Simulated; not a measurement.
# LaLu2N3: from a guess to a relaxed structure, part 2 of 3

The task: take a trial cell of LaLu2N3 to zero force and stress.

DFT PBE, scalar-relativistic, plane waves, PAW.

**3. Coarse relaxation**

Contents of input.yaml:

```yaml
crystal:
  lattice:
    - [5.49447577, 0.0, 0.0]
    - [-2.74723789, 4.7583556, 0.0]
    - [0.0, 0.0, 4.2628452]
  atoms:
    - { symbol: La, position: [0.0, 0.0, 0.0] }
    - { symbol: Lu, position: [0.33333333, 0.66666667, 0.0] }
    - { symbol: Lu, position: [0.66666667, 0.33333333, 0.0] }
    - { symbol: "N", position: [0.5, 0.0, 0.5] }
    - { symbol: "N", position: [0.5, 0.5, 0.5] }
    - { symbol: "N", position: [0.0, 0.5, 0.5] }
basis:
  ecutwfc: 420
kpoints:
  mp_grid: { grid: [6, 6, 4] }
hamiltonian:
  xc: pbe
scf:
  occupations: { method: gaussian, width: 0.1 }
  lower_state_search: "off"
output:
  forces: true
  stress: true
  eigenvalues: true
relax:
  adjacent_minimum: "off"
  f_tol: 0.04
  max_steps: 70
  cell: { stress_tol: 0.4 }
```

Run with:

```
$ dft run input.yaml --threads 1 --pin off --max-ram 2560MiB --backend cpu --events-out ev --progress --plain --runs-dir out
```

Standard output:

```text
Warning: RAYON_NUM_THREADS=1 ignored (pool sized by the plan → 1); use --threads N
Engine: dft, aarch64-unknown-linux-gnu
Pseudopotentials: kind: paw
Pseudopotential: La, paw, valence charge 11, recommended cutoff 420 eV (normal), La.paw
Pseudopotential: Lu, paw, valence charge 25, recommended cutoff 420 eV (normal), Lu.paw
Pseudopotential: N, paw, valence charge 5, recommended cutoff 420 eV (normal), N.paw
Functional definition: PBE
  parameter kappa = 0.804
  parameter beta = 0.06672455060314922
  exchange = pbe_x(kappa = kappa, mu = beta*pi^2/3)
  correlation = pbe_c(beta = beta)
Crystal: 6 atoms, lattice volume = 111.451 Å³
Basis set: ecut = 420 eV, 2205 PW (Γ), exchange–correlation on 80×80×60 points (8 copies of the dense FFT grid, shifted against one another)
Bands: 46, of which v1, the nominal top of the filled ones, is band 38 counted from 1 (37 counted from 0)
Symmetry: 24 space group operations
Space group: P6/mmm (ITA 191), of the structure as read, at distance tolerance 4.8e-5 Å
k-points: 21 of 144
Non-local potential: La, projectors of the file, l = 0: 3, l = 1: 2, l = 2: 2, l = 3: 3
Non-local potential: Lu, projectors of the file, l = 0: 3, l = 1: 2, l = 2: 2, l = 3: 3
Non-local potential: N, projectors of the file, l = 0: 2, l = 1: 2, l = 2: 1
PAW form: soft (Blöchl's): semilocal exchange-correlation on the pseudo side does not see the compensation charge
PAW one-centre angular grid: La, 590 points (default); XC on 64 Gauss nodes
PAW one-centre angular grid: Lu, 590 points (default); XC on 64 Gauss nodes
PAW one-centre angular grid: N, 110 points (default); XC on 64 Gauss nodes
Initial density: superposition of atomic densities (neutral atoms: chi_scale 0, normalization atom), corrected by the library's trained network
Initial wavefunctions: pseudopotential atomic-orbital guess
Functional: x = pbe(κ = 0.804, μ = 0.2195149727645171), c = pbe(β = 0.06672455060314922)
SCF iter   1: F=—  HF=-36862.936021 eV  |F-HF|=—  |Δ(HF+E_count)|=         —  Δρ=9.74e-3  dr2=5.83e-2  ethr=1.77e-3  ⟨swp⟩=6.7  Hψ=4208  notcnv=0
preconditioner: auto → LDOS  [metal: Δε(μ)=0.012 eV  Ē_g=10.688 eV  σ=0.100 eV  W_gap=0.07  n_scr=26 (ndim 8)  ℏωp=29.4 eV  f_vac=0.021  D(μ)=7.95/eV (n_scr^D=82)  β→1.0]
SCF iter   2: F=—  HF=-36862.915953 eV  |F-HF|=—  |Δ(HF+E_count)|=   2.01e-2  Δρ=4.19e-3  dr2=8.57e-3  ethr=7.67e-5  ⟨swp⟩=3.6  Hψ=2439  notcnv=0  defer=47
SCF iter   3: F=—  HF=-36862.917991 eV  |F-HF|=—  |Δ(HF+E_count)|=   2.04e-3  Δρ=2.20e-3  dr2=3.95e-3  ethr=1.13e-5  ⟨swp⟩=3.2  Hψ=2301  notcnv=0  defer=47
SCF iter   4: F=—  HF=-36862.913885 eV  |F-HF|=—  |Δ(HF+E_count)|=   4.11e-3  Δρ=5.73e-4  dr2=6.18e-4  ethr=5.20e-6  ⟨swp⟩=3.0  Hψ=2404  notcnv=0  defer=47
SCF iter   5: F=—  HF=-36862.913795 eV  |F-HF|=—  |Δ(HF+E_count)|=   9.07e-5  Δρ=2.61e-4  dr2=1.05e-4  ethr=8.13e-7  ⟨swp⟩=2.0  Hψ=1666  notcnv=0  defer=47
SCF iter   6: F=—  HF=-36862.913787 eV  |F-HF|=—  |Δ(HF+E_count)|=   7.44e-6  Δρ=6.66e-5  dr2=1.06e-5  ethr=1.39e-7  ⟨swp⟩=2.1  Hψ=1700  notcnv=0  defer=47
SCF iter   7: F=—  HF=-36862.913821 eV  |F-HF|=—  |Δ(HF+E_count)|=   3.42e-5  Δρ=1.51e-5  dr2=3.28e-7  ethr=1.39e-8  ⟨swp⟩=2.1  Hψ=1692  notcnv=0  defer=47
SCF iter   8: F=—  HF=-36862.913821 eV  |F-HF|=—  |Δ(HF+E_count)|=   1.35e-8  Δρ=6.95e-6  dr2=1.22e-7  ethr=1.32e-10  ⟨swp⟩=14.0  Hψ=6206  notcnv=0
SCF iter   9: F=-36862.913821 eV  HF=-36862.913821 eV  |F-HF|=1.22e-8  |Δ(HF+E_count)|=   1.14e-8  Δρ=2.78e-6  dr2=1.54e-8  ethr=1.32e-10  ⟨swp⟩=6.6  Hψ=4519  notcnv=0
SCF 1 converged in 9 iterations: F = -36862.913821 eV  dr2 = 1.54e-8
relax step   1: F+E_penalty+E_count = -36862.91382123 eV  Δ(F+E_penalty+E_count) = +0.000e0 eV  max|allowed force component| = 1.195e-17 eV/Å  Δτ_max = 0.0000 Å  P = -11.988 GPa  Ω = 111.451 Å³  (9 SCF iters, dr2 threshold 1.00e-7 eV, accepted)
Crystal: 6 atoms, lattice volume = 107.039 Å³
Basis set: ecut = 420 eV, 2107 PW (Γ), exchange–correlation on 80×80×60 points (8 copies of the dense FFT grid, shifted against one another)
Initial density: handed on by an earlier stage of this run
Initial wavefunctions: those handed on with the density
iter 1 solved again at ethr=2.90e-3 eV; its pass at ethr=3.10e-3 eV (dr2=2.20e0 eV) is discarded
SCF iter   1: F=—  HF=-36864.656668 eV  |F-HF|=—  |Δ(HF+E_count)|=         —  Δρ=3.26e-2  dr2=2.19e0  ethr=2.90e-3  ⟨swp⟩=1.9  Hψ=7754  notcnv=0
preconditioner: auto → Kerker (q_TF=auto, 2.577 Å⁻¹)  [metal: Δε(μ)=0.016 eV  Ē_g=10.575 eV  σ=0.100 eV  W_gap=0.09  n_scr=26 (ndim 8)  ℏωp=30.0 eV  f_vac=0.002  D(μ)=9.44/eV (n_scr^D=124)]
SCF iter   2: F=—  HF=-36864.485875 eV  |F-HF|=—  |Δ(HF+E_count)|=   1.71e-1  Δρ=1.05e-2  dr2=2.73e-1  ethr=2.89e-3  ⟨swp⟩=2.8  Hψ=1267  notcnv=0
SCF iter   3: F=—  HF=-36864.489626 eV  |F-HF|=—  |Δ(HF+E_count)|=   3.75e-3  Δρ=5.04e-3  dr2=2.71e-2  ethr=3.60e-4  ⟨swp⟩=3.2  Hψ=1781  notcnv=0  defer=3
SCF iter   4: F=—  HF=-36864.487317 eV  |F-HF|=—  |Δ(HF+E_count)|=   2.31e-3  Δρ=2.58e-3  dr2=6.39e-3  ethr=3.56e-5  ⟨swp⟩=2.6  Hψ=1636  notcnv=0  defer=9
SCF iter   5: F=—  HF=-36864.487012 eV  |F-HF|=—  |Δ(HF+E_count)|=   3.06e-4  Δρ=1.18e-3  dr2=2.84e-3  ethr=8.41e-6  ⟨swp⟩=3.5  Hψ=2147  notcnv=0  defer=5
SCF iter   6: F=—  HF=-36864.486512 eV  |F-HF|=—  |Δ(HF+E_count)|=   4.99e-4  Δρ=7.69e-4  dr2=1.15e-3  ethr=3.73e-6  ⟨swp⟩=2.0  Hψ=1510  notcnv=0  defer=6
SCF iter   7: F=—  HF=-36864.486427 eV  |F-HF|=—  |Δ(HF+E_count)|=   8.51e-5  Δρ=1.08e-4  dr2=1.80e-5  ethr=1.52e-6  ⟨swp⟩=2.2  Hψ=1501  notcnv=0  defer=13
SCF iter   8: F=—  HF=-36864.486459 eV  |F-HF|=—  |Δ(HF+E_count)|=   3.14e-5  Δρ=8.11e-5  dr2=1.09e-5  ethr=2.36e-8  ⟨swp⟩=3.1  Hψ=2520  notcnv=0  defer=24
SCF iter   9: F=—  HF=-36864.486457 eV  |F-HF|=—  |Δ(HF+E_count)|=   1.23e-6  Δρ=3.23e-5  dr2=1.94e-6  ethr=1.44e-8  ⟨swp⟩=2.0  Hψ=1471  notcnv=0  defer=24
SCF iter  10: F=-36864.486457 eV  HF=-36864.486457 eV  |F-HF|=6.75e-8  |Δ(HF+E_count)|=   1.07e-7  Δρ=6.66e-6  dr2=9.69e-8  ethr=7.89e-10  ⟨swp⟩=13.9  Hψ=6988  notcnv=0
SCF 2 converged in 10 iterations: F = -36864.486457 eV  dr2 = 9.69e-8
relax step   2: F+E_penalty+E_count = -36864.48645718 eV  Δ(F+E_penalty+E_count) = -1.573e0 eV  max|allowed force component| = 3.238e-17 eV/Å  Δτ_max = 0.0000 Å  P = -11.379 GPa  Ω = 107.039 Å³  energy of the carried Pulay correction = +7.895e-3 eV  (10 SCF iters, dr2 threshold 6.00e-7 eV, accepted)
Crystal: 6 atoms, lattice volume = 102.719 Å³
Basis set: ecut = 420 eV, 2053 PW (Γ), exchange–correlation on 80×80×60 points (8 copies of the dense FFT grid, shifted against one another)
SCF iter   1: F=—  HF=-36866.552653 eV  |F-HF|=—  |Δ(HF+E_count)|=         —  Δρ=4.07e-2  dr2=3.03e0  ethr=3.10e-3  ⟨swp⟩=13.7  Hψ=5718  notcnv=0
preconditioner: auto → Kerker (q_TF=auto, 2.595 Å⁻¹)  [metal: Δε(μ)=0.026 eV  Ē_g=10.555 eV  σ=0.100 eV  W_gap=0.15  n_scr=26 (ndim 8)  ℏωp=30.7 eV  f_vac=0.000  D(μ)=5.77/eV (n_scr^D=56)]
SCF iter   2: F=—  HF=-36866.288712 eV  |F-HF|=—  |Δ(HF+E_count)|=   2.64e-1  Δρ=1.45e-2  dr2=4.79e-1  ethr=3.10e-3  ⟨swp⟩=3.0  Hψ=1989  notcnv=0  defer=32
SCF iter   3: F=—  HF=-36866.271972 eV  |F-HF|=—  |Δ(HF+E_count)|=   1.67e-2  Δρ=7.21e-3  dr2=3.32e-2  ethr=6.30e-4  ⟨swp⟩=5.6  Hψ=2472  notcnv=0  defer=33
SCF iter   4: F=—  HF=-36866.231039 eV  |F-HF|=—  |Δ(HF+E_count)|=   4.09e-2  Δρ=3.96e-3  dr2=1.23e-2  ethr=4.37e-5  ⟨swp⟩=3.8  Hψ=2957  notcnv=0  defer=21
SCF iter   5: F=—  HF=-36866.229186 eV  |F-HF|=—  |Δ(HF+E_count)|=   1.85e-3  Δρ=1.72e-3  dr2=6.26e-3  ethr=1.62e-5  ⟨swp⟩=3.0  Hψ=1936  notcnv=0  defer=21
SCF iter   6: F=—  HF=-36866.228660 eV  |F-HF|=—  |Δ(HF+E_count)|=   5.26e-4  Δρ=5.88e-4  dr2=4.14e-4  ethr=8.24e-6  ⟨swp⟩=2.0  Hψ=1459  notcnv=0  defer=21
SCF iter   7: F=—  HF=-36866.228794 eV  |F-HF|=—  |Δ(HF+E_count)|=   1.34e-4  Δρ=2.81e-4  dr2=1.14e-4  ethr=5.45e-7  ⟨swp⟩=3.0  Hψ=2037  notcnv=0  defer=21
SCF iter   8: F=—  HF=-36866.228774 eV  |F-HF|=—  |Δ(HF+E_count)|=   2.05e-5  Δρ=5.64e-5  dr2=8.08e-6  ethr=1.49e-7  ⟨swp⟩=3.4  Hψ=2352  notcnv=0  defer=21
SCF iter   9: F=—  HF=-36866.228771 eV  |F-HF|=—  |Δ(HF+E_count)|=   2.77e-6  Δρ=5.28e-5  dr2=4.62e-6  ethr=1.06e-8  ⟨swp⟩=3.0  Hψ=2421  notcnv=0  defer=21
SCF iter  10: F=-36866.228770 eV  HF=-36866.228770 eV  |F-HF|=1.23e-7  |Δ(HF+E_count)|=   6.16e-7  Δρ=1.09e-5  dr2=1.60e-7  ethr=7.89e-10  ⟨swp⟩=14.5  Hψ=8067  notcnv=0
the search or the solves at the SCF's close seem to have found levels that the self-consistency loop had missed (the run counts 1). By its estimate they hold under 1e-12 electrons; where the run keeps them, the occupations were computed again with them
SCF 3 converged in 10 iterations: F = -36866.228770 eV  dr2 = 1.60e-7
relax step   3: F+E_penalty+E_count = -36866.22877018 eV  Δ(F+E_penalty+E_count) = -1.742e0 eV  max|allowed force component| = 5.860e-17 eV/Å  Δτ_max = 0.0000 Å  P = -10.324 GPa  Ω = 102.719 Å³  energy of the carried Pulay correction = +1.592e-2 eV  (10 SCF iters, dr2 threshold 6.00e-7 eV, accepted)
[... 15 lines left out ...]
relax step   4: F+E_penalty+E_count = -36868.21831686 eV  Δ(F+E_penalty+E_count) = -1.990e0 eV  max|allowed force component| = 1.388e-17 eV/Å  Δτ_max = 0.0000 Å  P = -8.885 GPa  Ω = 99.190 Å³  energy of the carried Pulay correction = +2.278e-2 eV  (10 SCF iters, dr2 threshold 6.00e-7 eV, accepted)
[... 14 lines left out ...]
relax step   5: F+E_penalty+E_count = -36870.03715771 eV  Δ(F+E_penalty+E_count) = -1.819e0 eV  max|allowed force component| = 2.776e-17 eV/Å  Δτ_max = 0.0000 Å  P = -6.115 GPa  Ω = 95.773 Å³  energy of the carried Pulay correction = +2.964e-2 eV  (9 SCF iters, dr2 threshold 6.00e-7 eV, accepted)
[... 13 lines left out ...]
relax step   6: F+E_penalty+E_count = -36871.27783054 eV  Δ(F+E_penalty+E_count) = -1.241e0 eV  max|allowed force component| = 3.701e-17 eV/Å  Δτ_max = 0.0000 Å  P = -0.224 GPa  Ω = 91.979 Å³  energy of the carried Pulay correction = +3.748e-2 eV  (8 SCF iters, dr2 threshold 6.00e-7 eV, accepted)
[... 14 lines left out ...]
relax step   7: F+E_penalty+E_count = -36871.61260583 eV  Δ(F+E_penalty+E_count) = -3.348e-1 eV  max|allowed force component| = 8.481e-18 eV/Å  Δτ_max = 0.0000 Å  P = +1.020 GPa  Ω = 93.438 Å³  energy of the carried Pulay correction = +3.489e-2 eV  (8 SCF iters, dr2 threshold 6.00e-7 eV, accepted)
[... 13 lines left out ...]
relax step   8: F+E_penalty+E_count = -36871.63342504 eV  Δ(F+E_penalty+E_count) = -2.082e-2 eV  max|allowed force component| = 1.850e-17 eV/Å  Δτ_max = 0.0000 Å  P = -0.182 GPa  Ω = 93.837 Å³  energy of the carried Pulay correction = +3.403e-2 eV  (8 SCF iters, dr2 threshold 6.00e-7 eV, accepted)
Basis set: ecut = 420 eV, 1811 PW (Γ), exchange–correlation on 80×80×48 points (8 copies of the dense FFT grid, shifted against one another)
Initial wavefunctions: pseudopotential atomic-orbital guess (no wavefunctions were taken with the density)
iter 1 solved again at ethr=8.17e-7 eV; its pass at ethr=3.10e-3 eV (dr2=6.21e-4 eV) is discarded
SCF iter   1: F=—  HF=-36871.657239 eV  |F-HF|=—  |Δ(HF+E_count)|=         —  Δρ=7.27e-4  dr2=7.60e-5  ethr=8.17e-7  ⟨swp⟩=4.0  Hψ=7555  notcnv=0
preconditioner: auto → Kerker (q_TF=auto, 2.634 Å⁻¹)  [metal: Δε(μ)=0.066 eV  Ē_g=9.794 eV  σ=0.100 eV  W_gap=0.36  n_scr=32 (ndim 8)  ℏωp=32.1 eV  f_vac=0.000  D(μ)=3.35/eV (n_scr^D=32)]
SCF iter   2: F=—  HF=-36871.657521 eV  |F-HF|=—  |Δ(HF+E_count)|=   2.82e-4  Δρ=3.78e-4  dr2=1.81e-5  ethr=1.00e-7  ⟨swp⟩=2.0  Hψ=1608  notcnv=0
SCF iter   3: F=—  HF=-36871.657618 eV  |F-HF|=—  |Δ(HF+E_count)|=   9.75e-5  Δρ=1.77e-4  dr2=3.21e-6  ethr=2.39e-8  ⟨swp⟩=2.0  Hψ=1662  notcnv=0
SCF iter   4: F=—  HF=-36871.657644 eV  |F-HF|=—  |Δ(HF+E_count)|=   2.61e-5  Δρ=3.73e-5  dr2=1.07e-6  ethr=4.22e-9  ⟨swp⟩=3.1  Hψ=2219  notcnv=0
SCF iter   5: F=—  HF=-36871.657643 eV  |F-HF|=—  |Δ(HF+E_count)|=   9.91e-7  Δρ=1.36e-5  dr2=9.01e-8  ethr=1.41e-9  ⟨swp⟩=3.1  Hψ=2110  notcnv=0
SCF iter   6: F=—  HF=-36871.657644 eV  |F-HF|=—  |Δ(HF+E_count)|=   4.13e-8  Δρ=2.36e-6  dr2=5.69e-9  ethr=1.19e-10  ⟨swp⟩=2.0  Hψ=1742  notcnv=0
SCF iter   7: F=-36871.657644 eV  HF=-36871.657644 eV  |F-HF|=7.86e-10  |Δ(HF+E_count)|=  8.59e-10  Δρ=9.47e-7  dr2=1.38e-9  ethr=5.05e-12  ⟨swp⟩=6.6  Hψ=5192  notcnv=0
SCF 9 converged in 7 iterations: F = -36871.657644 eV  dr2 = 1.38e-9
relax step   9: F+E_penalty+E_count = -36871.65764352 eV  Δ(F+E_penalty+E_count) = -2.422e-2 eV  max|allowed force component| = 4.549e-17 eV/Å  Δτ_max = 0.0000 Å  P = +0.125 GPa  Ω = 93.837 Å³  stress off target by 2.77e-1 GPa  SCF on the basis re-selected at this cell (its energy is not comparable with the rows above)  (7 SCF iters)
basis re-selected at this cell: Δ(F+E_penalty+E_count) = -2.422e-2 eV, ΔP = +0.307 GPa vs the last step (what re-selecting the basis moved, of the pressure what is left beyond the Pulay correction that the steps carried, after the strain that the cell walked since its last selection, with what the two solves' SCF thresholds leave and, on support functions, any second-order correction that the steps lacked; it is no measure of the basis error at this ecutwfc). The dense FFT grid was sized anew with the basis: this SCF ran on 40×40×24 points, the steps before it on 40×40×30, so part of this shift can come from that change (see relax.cell in the input reference). This SCF's stress stands 2.77e-1 GPa from its target on what of the cell is left free (relax.cell.stress_tol is 4.00e-1 GPa) and its largest allowed force component is 4.55e-17 eV/Å (relax.f_tol is 4.00e-2 eV/Å): within both
SCF converged after 7 iterations
Free energy (F): -36871.657644 eV
Harris-Foulkes:  -36871.657644 eV  (|F-HF|=7.86e-10)
Internal energy: -36871.640849 eV  (E = F + TS)
E sigma→0 (E₀):  -36871.649246 eV
Entropy (-TS):   -0.016794 eV (-2.799 meV/atom)
Fermi energy:    14.622830 eV
--- Per-component energies (eV) ---
  E_band       = 224.413252
  E_kinetic    = 1428.466994
  E_local      = -15360.250719  (includes V_loc(G=0)·N_el)
  E_nonlocal   = 1378.861828
  E_hartree    = 6545.386738
  E_xc         = -761.663686
  E_vxc        = -900.939078  (∫ρ·V_xc dr)
  E_paw        = -20543.309562  (= ΣΔE_a)
  E_vpaw       = 587.500974  (= ΣTr[D̂ρ^β])
  E_aug_tail   = 0.000345  (compensation charges beyond the density's cutoff)
  E_ewald      = -9559.132787
  E_smearing   = -0.016794  (= −TS)
  E_closure    = -0.000000  (closes the sum)
  Σ components = -36871.657644   (vs F -36871.657644, Δ=0.00e0)
--- Forces (eV/Å), atoms counted from 1 ---
  atom   1  La     0.00000000     0.00000000     0.00000000
  atom   2  Lu     0.00000000    -0.00000000     0.00000000
  atom   3  Lu    -0.00000000     0.00000000     0.00000000
  atom   4  N      0.00000000    -0.00000000     0.00000000
  atom   5  N      0.00000000     0.00000000     0.00000000
  atom   6  N     -0.00000000     0.00000000     0.00000000
  max |Σ_I F_I| component: 4.63e-18 eV/Å
--- Stress (GPa, compression-positive) ---
        0.276501       0.000000       0.000000
       -0.000000       0.276501       0.000000
        0.000000       0.000000      -0.176508
  P = ⅓ Tr σ = 0.1255 GPa (1.255 kbar)
--- Band table (eV; the first three rows and the last of 21) ---
  k-point 0: bands = ["-39.5853", "-39.5644", "-19.0631", "-10.7424", "-10.7424", "-10.4135", "-10.4135", "-9.9000", "-9.8181", "-2.7648", "-2.7648", "-1.0556", "0.8260", "2.6421", "2.6421", "9.7300", "11.2789", "11.2789", "11.4013", "11.4302", "11.4302", "11.4967", "11.5496", "11.5642", "11.5775", "11.5952", "11.5952", "11.6322", "11.6322", "11.7025", "11.8923", "11.8923", "13.3265", "13.3265", "13.4902", "14.2557", "14.6731", "14.6731", "14.6979", "14.8533", "15.5023", "15.5023", "15.7290", "15.7290", "15.8246", "16.1506"]
  k-point 1: bands = ["-39.5621", "-39.5417", "-18.8395", "-10.6431", "-10.6431", "-10.4176", "-10.3505", "-10.3505", "-10.2632", "-2.7073", "-2.5521", "-2.5521", "1.7571", "2.3954", "2.3954", "11.0109", "11.0109", "11.1708", "11.2103", "11.4557", "11.4606", "11.4606", "11.4802", "11.4802", "11.5337", "11.5690", "11.5790", "11.6262", "11.6262", "11.6953", "11.8826", "11.8826", "12.0118", "12.5448", "12.5448", "13.9957", "13.9957", "14.5262", "15.3971", "15.5161", "15.5161", "15.7760", "15.7760", "15.8574", "16.1208", "16.5263"]
  k-point 2: bands = ["-39.5388", "-39.5189", "-18.5981", "-10.8831", "-10.6753", "-10.5404", "-10.5404", "-10.2864", "-10.2864", "-4.0406", "-2.3242", "-2.3242", "2.1349", "2.1349", "2.7854", "9.7640", "10.4369", "10.4369", "11.4498", "11.4498", "11.5064", "11.5694", "11.5707", "11.5800", "11.5804", "11.5902", "11.6417", "11.6417", "11.6614", "11.6614", "11.6852", "11.6852", "11.9175", "11.9175", "13.0140", "13.7454", "13.7454", "14.9039", "15.5336", "15.7709", "15.7709", "15.8506", "15.9214", "16.1708", "16.1708", "17.0219"]
  k-point 20: bands = ["-39.5289", "-39.5289", "-18.5999", "-10.7800", "-10.7800", "-10.5596", "-10.4164", "-10.4164", "-10.2539", "-4.0413", "-2.3324", "-2.3324", "2.1369", "2.3978", "2.3978", "10.8333", "10.8333", "11.2977", "11.4514", "11.4574", "11.4574", "11.5362", "11.5362", "11.5844", "11.5844", "11.6551", "11.6551", "11.6580", "11.6777", "11.6777", "11.6883", "11.9347", "12.0673", "12.0673", "12.4548", "12.8686", "13.4722", "13.4722", "15.4846", "15.4846", "15.6805", "15.7407", "15.8822", "16.1333", "16.1937", "16.1937"]
--- Relaxed structure (8 steps of the walk, 8 accepted, 1 SCFs on fresh bases) ---
  F+E_penalty+E_count = -36871.65764352 eV   max|allowed force component| = 4.549e-17 eV/Å   (the final SCF, on the basis selected at the relaxed cell)
  cell:  # Å, volume = 93.8366 Å³
    - [5.9245052403662335, 3.112685314552893e-9, 0.0]
    - [-2.9622526228787813, 5.130772041454848, 0.0]
    - [0.0, 0.0, 3.087004812719759]
  atoms:
    - { symbol: La, position: [-8.229392745286379e-35, 2.3452134880620935e-35, 0.0] }
    - { symbol: Lu, position: [0.33333333333333315, 0.6666666666666665, 0.0] }
    - { symbol: Lu, position: [0.6666666666666665, 0.3333333333333333, 0.0] }
    - { symbol: N, position: [0.5, 0.0, 0.49999999999999994] }
    - { symbol: N, position: [0.4999999999999999, 0.49999999999999994, 0.49999999999999994] }
    - { symbol: N, position: [0.0, 0.5, 0.49999999999999994] }
```

It took 89 s on 1 thread of Arm Neoverse V2, shared host; peak memory 0.44 GiB.

Relaxation path:

| step | E - E(step 1) (eV/cell) | largest force component (eV/Å) | pressure (GPa) | volume (Å³) |
| --- | --- | --- | --- | --- |
| 1 | 0.0000 | 0.0000 | -11.99 | 111.45 |
| 2 | -1.5726 | 0.0000 | -11.38 | 107.04 |
| 3 | -3.3149 | 0.0000 | -10.32 | 102.72 |
| 4 | -5.3045 | 0.0000 | -8.88 | 99.19 |
| 5 | -7.1233 | 0.0000 | -6.11 | 95.77 |
| 6 | -8.3640 | 0.0000 | -0.22 | 91.98 |
| 7 | -8.6988 | 0.0000 | 1.02 | 93.44 |
| 8 | -8.7196 | 0.0000 | -0.18 | 93.84 |
| 9 | -8.7438 | 0.0000 | 0.13 | 93.84 |

Step 1 is the start. Step 9 repeats the geometry before it on a plane-wave basis chosen anew for that cell, so its energy need not be comparable with the rows above.

|  | before | after | change |
| --- | --- | --- | --- |
| a (Å) | 5.494 | 5.925 | +7.8 % |
| b (Å) | 5.494 | 5.925 | +7.8 % |
| c (Å) | 4.263 | 3.087 | -27.6 % |
| volume (Å³/atom) | 18.58 | 15.64 | -15.8 % |
| shortest distance (Å) | 2.657 | 2.304 | -13.3 % |
| space group (0.01 Å) | P6/mmm | P6/mmm | same |

The run keeps the 24 symmetry operations of the start, so it could not have lowered the symmetry.

**4. Coarse relaxation, continued**

The end of the coarse run is made exact in the group found at a tolerance of 0.06 Å and reduced to its primitive cell.

Contents of input.yaml:

```yaml
crystal:
  lattice:
    - [5.9245052404, 0.0, 0.0]
    - [-2.9622526202, 5.130772043, 0.0]
    - [0.0, 0.0, 3.0870048127]
  atoms:
    - { symbol: La, position: [0.0, 0.0, 0.0] }
    - { symbol: Lu, position: [0.3333333333, 0.6666666667, 0.0] }
    - { symbol: Lu, position: [0.6666666667, 0.3333333333, 0.0] }
    - { symbol: "N", position: [0.5, 0.0, 0.5] }
    - { symbol: "N", position: [0.5, 0.5, 0.5] }
    - { symbol: "N", position: [0.0, 0.5, 0.5] }
basis:
  ecutwfc: 420
kpoints:
  mp_grid: { grid: [3, 3, 6] }
hamiltonian:
  xc: pbe
scf:
  occupations: { method: gaussian, width: 0.1 }
  lower_state_search: "off"
output:
  forces: true
  stress: true
  eigenvalues: true
relax:
  adjacent_minimum: "off"
  f_tol: 0.04
  max_steps: 70
  cell: { stress_tol: 0.4 }
```

Run with:

```
$ dft run input.yaml --threads 1 --pin off --max-ram 2560MiB --backend cpu --events-out ev --progress --plain --runs-dir out
```

Standard output (excerpt; [...] marks lines left out):

```text
[...]
relax step   3: F+E_penalty+E_count = -36871.51060654 eV  Δ(F+E_penalty+E_count) = -1.074e-3 eV  max|allowed force component| = 4.915e-17 eV/Å  Δτ_max = 0.0000 Å  P = -0.171 GPa  Ω = 94.338 Å³  stress off target by 1.94e-1 GPa  SCF on the basis re-selected at this cell (its energy is not [...]
SCF converged after 6 iterations
Free energy (F): -36871.510607 eV
[...]
E sigma→0 (E₀):  -36871.500659 eV
[...]
    - [-2.1805656699099348e-35, -6.541697009729805e-35, 3.0909509672010245]
  atoms:
    - { symbol: La, position: [2.52651766518266e-35, -3.649415477196442e-36, 0.0] }
    - { symbol: Lu, position: [0.3333333333333333, 0.6666666666666667, 0.0] }
    - { symbol: Lu, position: [0.6666666666666667, 0.3333333333333333, 0.0] }
    - { symbol: N, position: [0.5, 3.0759359022084297e-35, 0.5] }
    - { symbol: N, position: [0.5, 0.49999999999999994, 0.5] }
    - { symbol: N, position: [-2.7755575615628914e-17, 0.49999999999999994, 0.5] }
```

Wall time 12 s (1 thread of Arm Neoverse V2, shared host); peak memory 0.4 GiB.

[end of part 2 of 3]
